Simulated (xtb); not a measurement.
# One shape, several levels: C3H9BGe (SMILES C/C=C/[BH][GeH3])

Aim: a comparison of 3 runs (GFN2-xTB, GFN0-xTB, GFN1-xTB) of C3H9BGe. 

Program for the calculation: xtb 6.7.1.

6 further runs of the same task are left out: 6 set aside as unsound or not needed.

## (1) The molecule

C3H9BGe: 14 atoms, total charge 0, spin state singlet. SMILES: `C/C=C/[BH][GeH3]`. The B4–Ge5 distance was set to 3.014 Å, away from the relaxed value. At this shape a bond of the SMILES string is far longer than usual.

Bond lengths: C1–C2 1.491 Å, C2–C3 1.342 Å, C3–B4 1.530 Å, C1–H6 1.087 Å, C1–H7 1.090 Å, C1–H8 1.090 Å, C2–H9 1.083 Å, C3–H10 1.088 Å, B4–H11 1.171 Å, Ge5–H12 1.501 Å, Ge5–H13 1.498 Å, Ge5–H14 1.501 Å. Some angles: C1–C2–C3 124.7°, C2–C3–B4 123.8°, C1–C2–H9 116.4°, C3–C2–H9 118.9°, C2–C1–H6 111.7°, C2–C1–H7 110.3°, C2–C1–H8 110.2°, C2–C3–H10 116.1°, B4–C3–H10 120.1°, C3–B4–H11 118.7°. A long bond or contact: B4–Ge5 3.014 Å.

## (2) Energy and forces at GFN2-xTB (run 1)

input.xyz reads:

```xyz
14
start
C     -1.758700     2.402152     2.038046
C     -0.494120     1.633812     1.853606
C     -0.265340     0.768892     0.853336
B      1.041670    -0.007558     0.681856
Ge     1.363730    -1.905840    -1.637500
H     -1.720180     3.031612     2.922866
H     -2.605000     1.721112     2.128436
H     -1.947020     3.031932     1.168256
H      0.282730     1.800482     2.589636
H     -1.075820     0.637312     0.139326
H      1.895570     0.149082     1.468206
H      0.341750    -3.002480    -1.709010
H      2.654910    -2.653680    -1.773210
H      1.212330    -1.279420    -2.992890
```

The run is started by

```sh
xtb input.xyz --gfn 2 --grad --json > xtb.out
```

The program printed:

```text
* xtb version 6.7.1
[...]
          :  # basis functions                  35          :
[...]
          :  # electrons                        28          :
[...]
          :  Hamiltonian                  GFN2-xTB          :
[...]
          :  net charge                          0          :
          :  unpaired electrons                  0          :
[...]
   *** convergence criteria satisfied after 19 iterations ***
[...]
         ::                     SUMMARY                     ::
         :::::::::::::::::::::::::::::::::::::::::::::::::::::
         :: total energy             -14.037729039930 Eh    ::
         :: gradient norm              0.055979242895 Eh/a0 ::
         :: HOMO-LUMO gap              1.435927469401 eV    ::
         ::.................................................::
         :: SCC energy               -14.234250444378 Eh    ::
         :: -> isotropic ES            0.016648358727 Eh    ::
         :: -> anisotropic ES          0.002483645314 Eh    ::
         :: -> anisotropic XC          0.007848660916 Eh    ::
         :: -> dispersion             -0.007285649899 Eh    ::
         :: repulsion energy           0.196521404448 Eh    ::
         :: add. restraining           0.000000000000 Eh    ::
         :: total charge               0.000000000000 e     ::
         :::::::::::::::::::::::::::::::::::::::::::::::::::::
[...]
        14        2.0000           -0.3444922              -9.3741 (HOMO)
        15                         -0.2917228              -7.9382 (LUMO)
[...]
     #   Z          covCN         q      C6AA      α(0)
     1   6 C        3.755    -0.109    22.633     6.784
     2   6 C        2.887     0.002    27.979     8.672
     3   6 C        2.812    -0.119    31.007     9.123
     4   5 B        1.856     0.216    37.434    12.886
     5  32 Ge       2.825     0.041   220.385    28.914
     6   1 H        0.925     0.046     2.368     2.406
     7   1 H        0.925     0.061     2.182     2.310
     8   1 H        0.924     0.062     2.179     2.309
     9   1 H        0.925     0.043     2.405     2.425
    10   1 H        0.925     0.039     2.456     2.451
    11   1 H        0.939    -0.085     5.055     3.515
    12   1 H        0.938    -0.068     4.567     3.341
    13   1 H        0.938    -0.061     4.376     3.271
    14   1 H        0.938    -0.069     4.588     3.349
[...]
molecular dipole:
                 x           y           z       tot (Debye)
 q only:       -0.601       1.039       0.989
   full:       -0.695       1.077       0.976       4.095
molecular quadrupole (traceless):
[...]
          | TOTAL ENERGY              -14.037729039930 Eh   |
          | GRADIENT NORM               0.055979242895 Eh/α |
          | HOMO-LUMO GAP               1.435927469401 eV   |
           -------------------------------------------------
[...]
```

Standard error:

```text
normal termination of xtb
```

Wall time 0.047 s (1 thread of Intel Xeon Platinum 8559C (Emerald Rapids), shared host).

## (3) Energy and gradient at GFN0-xTB (run 2)

xcontrol reads:

```
$chrg 0
$spin 0
$end
```

in.coord reads:

```
$coord angs
    -1.7587000     2.4021520     2.0380460  C
    -0.4941200     1.6338120     1.8536060  C
    -0.2653400     0.7688920     0.8533360  C
     1.0416700    -0.0075580     0.6818560  B
     1.3637300    -1.9058400    -1.6375000  Ge
    -1.7201800     3.0316120     2.9228660  H
    -2.6050000     1.7211120     2.1284360  H
    -1.9470200     3.0319320     1.1682560  H
     0.2827300     1.8004820     2.5896360  H
    -1.0758200     0.6373120     0.1393260  H
     1.8955700     0.1490820     1.4682060  H
     0.3417500    -3.0024800    -1.7090100  H
     2.6549100    -2.6536800    -1.7732100  H
     1.2123300    -1.2794200    -2.9928900  H
$end
```

The run is started by

```sh
xtb in.coord --input xcontrol --gfn 0 --grad > in.out
```

The program printed:

```text
* xtb version 6.7.1
[...]
          :  # basis functions                  44          :
[...]
          :  # electrons                        28          :
[...]
 Zeroth order Hamiltonian       ...        0 min,  0.000 sec ( 11.614%)
[...]
         ::                     SUMMARY                     ::
         :::::::::::::::::::::::::::::::::::::::::::::::::::::
         :: total energy             -14.676796907474 Eh    ::
         :: gradient norm              0.081152051436 Eh/a0 ::
         :: HOMO-LUMO gap              2.512449172042 eV    ::
         ::.................................................::
         :: H0 energy                -14.800159159806 Eh    ::
         :: repulsion energy           0.217864732520 Eh    ::
         :: electrostat energy        -0.078246834260 Eh    ::
         :: -> Gsolv                   0.000000000000 Eh    ::
         ::    -> Gsasa                0.000000000000 Eh    ::
         ::    -> Gshift               0.000000000000 Eh    ::
         :: dispersion energy         -0.003357130668 Eh    ::
         :: short-range corr.         -0.012898515260 Eh    ::
         :: add. restraining           0.000000000000 Eh    ::
         :: total charge              -0.000000000000 e     ::
         :::::::::::::::::::::::::::::::::::::::::::::::::::::
[...]
        14        2.0000           -0.3931081             -10.6970 (HOMO)
        15                         -0.3007773              -8.1846 (LUMO)
[...]
     #   Z          covCN         q      C6AA      α(0)
     1   6 C        3.755    -0.319    30.435     7.961
     2   6 C        2.887    -0.086    31.792     9.215
     3   6 C        2.812    -0.206    35.273     9.700
     4   5 B        1.856    -0.043    58.085    15.094
     5  32 Ge       2.825     0.554   219.252    28.649
     6   1 H        0.925     0.100     1.788     2.091
     7   1 H        0.925     0.107     1.721     2.051
     8   1 H        0.924     0.107     1.722     2.052
     9   1 H        0.925     0.092     1.855     2.130
    10   1 H        0.925     0.103     1.760     2.074
    11   1 H        0.939     0.025     2.663     2.552
    12   1 H        0.938    -0.143     7.348     4.238
    13   1 H        0.938    -0.146     7.496     4.280
    14   1 H        0.938    -0.143     7.342     4.236
[...]
     #   Z sym  total        # sym  WBO       # sym  WBO       # sym  WBO
 ---------------------------------------------------------------------------
     1   6 C    3.977 --     2 C    1.033     6 H    0.984     7 H    0.964
                             8 H    0.963
     2   6 C    3.951 --     3 C    1.860     1 C    1.033     9 H    0.971
     3   6 C    3.912 --     2 C    1.860     4 B    1.029    10 H    0.966
     4   5 B    2.557 --     3 C    1.029    11 H    0.897     5 Ge   0.436
     5  32 Ge   3.296 --    14 H    0.940    12 H    0.940    13 H    0.939
                             4 B    0.436
     6   1 H    0.983 --     1 C    0.984
     7   1 H    0.985 --     1 C    0.964
     8   1 H    0.985 --     1 C    0.963
     9   1 H    0.984 --     2 C    0.971
    10   1 H    0.990 --     3 C    0.966
    11   1 H    0.920 --     4 B    0.897
[...]
          | TOTAL ENERGY              -14.676796907474 Eh   |
          | GRADIENT NORM               0.081152051436 Eh/α |
          | HOMO-LUMO GAP               2.512449172042 eV   |
           -------------------------------------------------
[...]
```

Standard error:

```text
normal termination of xtb
```

It took 0.038 s on 1 thread of Intel Xeon Platinum 8559C (Emerald Rapids), shared host.

## (4) Energy and forces at GFN1-xTB (run 3)

coord reads:

```
$coord angs
    -1.7587000     2.4021520     2.0380460  C
    -0.4941200     1.6338120     1.8536060  C
    -0.2653400     0.7688920     0.8533360  C
     1.0416700    -0.0075580     0.6818560  B
     1.3637300    -1.9058400    -1.6375000  Ge
    -1.7201800     3.0316120     2.9228660  H
    -2.6050000     1.7211120     2.1284360  H
    -1.9470200     3.0319320     1.1682560  H
     0.2827300     1.8004820     2.5896360  H
    -1.0758200     0.6373120     0.1393260  H
     1.8955700     0.1490820     1.4682060  H
     0.3417500    -3.0024800    -1.7090100  H
     2.6549100    -2.6536800    -1.7732100  H
     1.2123300    -1.2794200    -2.9928900  H
$end
```

The run is started by

```sh
xtb --grad --gfn 1 -u 0 --parallel 1 -- coord > coord.out 2> xtb.err
```

The program printed:

```text
* xtb version 6.7.1
[...]
          :  # basis functions                  44          :
[...]
          :  # electrons                        28          :
[...]
          :  Hamiltonian                  GFN1-xTB          :
[...]
          :  net charge                          0          :
          :  unpaired electrons                  0          :
[...]
   *** convergence criteria satisfied after 12 iterations ***
[...]
         ::                     SUMMARY                     ::
         :::::::::::::::::::::::::::::::::::::::::::::::::::::
         :: total energy             -14.135750154032 Eh    ::
         :: gradient norm              0.051658663285 Eh/a0 ::
         :: HOMO-LUMO gap              1.542708641846 eV    ::
         ::.................................................::
         :: SCC energy               -14.331652964438 Eh    ::
         :: -> electrostatic           0.018878426806 Eh    ::
         :: repulsion energy           0.200322872115 Eh    ::
         :: dispersion energy         -0.004420061708 Eh    ::
         :: halogen bond corr.         0.000000000000 Eh    ::
         :: add. restraining           0.000000000000 Eh    ::
         :: total charge              -0.000000000000 e     ::
         :::::::::::::::::::::::::::::::::::::::::::::::::::::
[...]
        14        2.0000           -0.3958958             -10.7729 (HOMO)
        15                         -0.3392023              -9.2302 (LUMO)
[...]
     #   Z sym  total        # sym  WBO       # sym  WBO       # sym  WBO
 ---------------------------------------------------------------------------
     1   6 C    3.990 --     2 C    1.043     6 H    0.986     7 H    0.963
                             8 H    0.962
     2   6 C    3.946 --     3 C    1.786     1 C    1.043     9 H    0.972
                             4 B    0.128
     3   6 C    3.979 --     2 C    1.786     4 B    1.126    10 H    0.963
     4   5 B    3.146 --     3 C    1.126    11 H    0.921     5 Ge   0.813
                             2 C    0.128
     5  32 Ge   3.686 --    14 H    0.922    12 H    0.921    13 H    0.918
                             4 B    0.813
     6   1 H    1.004 --     1 C    0.986
     7   1 H    1.003 --     1 C    0.963
     8   1 H    1.003 --     1 C    0.962
     9   1 H    1.003 --     2 C    0.972
[...]
          | TOTAL ENERGY              -14.135750154032 Eh   |
          | GRADIENT NORM               0.051658663285 Eh/α |
          | HOMO-LUMO GAP               1.542708641846 eV   |
           -------------------------------------------------
[...]
```

Standard error:

```text
normal termination of xtb
```

It took 0.047 s on 1 thread of Intel Xeon Platinum 8559C (Emerald Rapids), shared host.

## (5) All runs side by side

| run | level | energy (Eh) | dipole moment (D) | HOMO energy (eV) | LUMO energy (eV) | wall time |
| --- | --- | --- | --- | --- | --- | --- |
| 1 | GFN2-xTB | -14.037729 | 4.09 | -9.37 | -7.94 | 0.047 s |
| 2 | GFN0-xTB | -14.676797 | 9.70 | -10.70 | -8.18 | 0.038 s |
| 3 | GFN1-xTB | -14.135750 | 4.59 | -10.77 | -9.23 | 0.047 s |

## (6) Outcome

| quantity | value |
| --- | --- |
| run 3: total energy | -14.13575 Eh |
| run 3: dipole moment | 4.59 D |
| run 3: HOMO energy | -10.77 eV |
| run 3: LUMO energy | -9.23 eV |
| run 3: HOMO–LUMO gap | 1.54 eV |
| run 3: dispersion energy | -11.60 kJ/mol |
| run 3: largest force on an atom | 1.764 eV/Å |

What this shows: The dipole moment (its size) runs from 4.09 D (GFN2-xTB) to 9.70 D (GFN0-xTB). The HOMO–LUMO gap runs from 1.44 eV (GFN2-xTB) to 2.51 eV (GFN0-xTB). Force-field and semi-empirical energies have zeros of their own, so their totals don't compare. All runs together took 0.13 s, the longest 0.047 s.
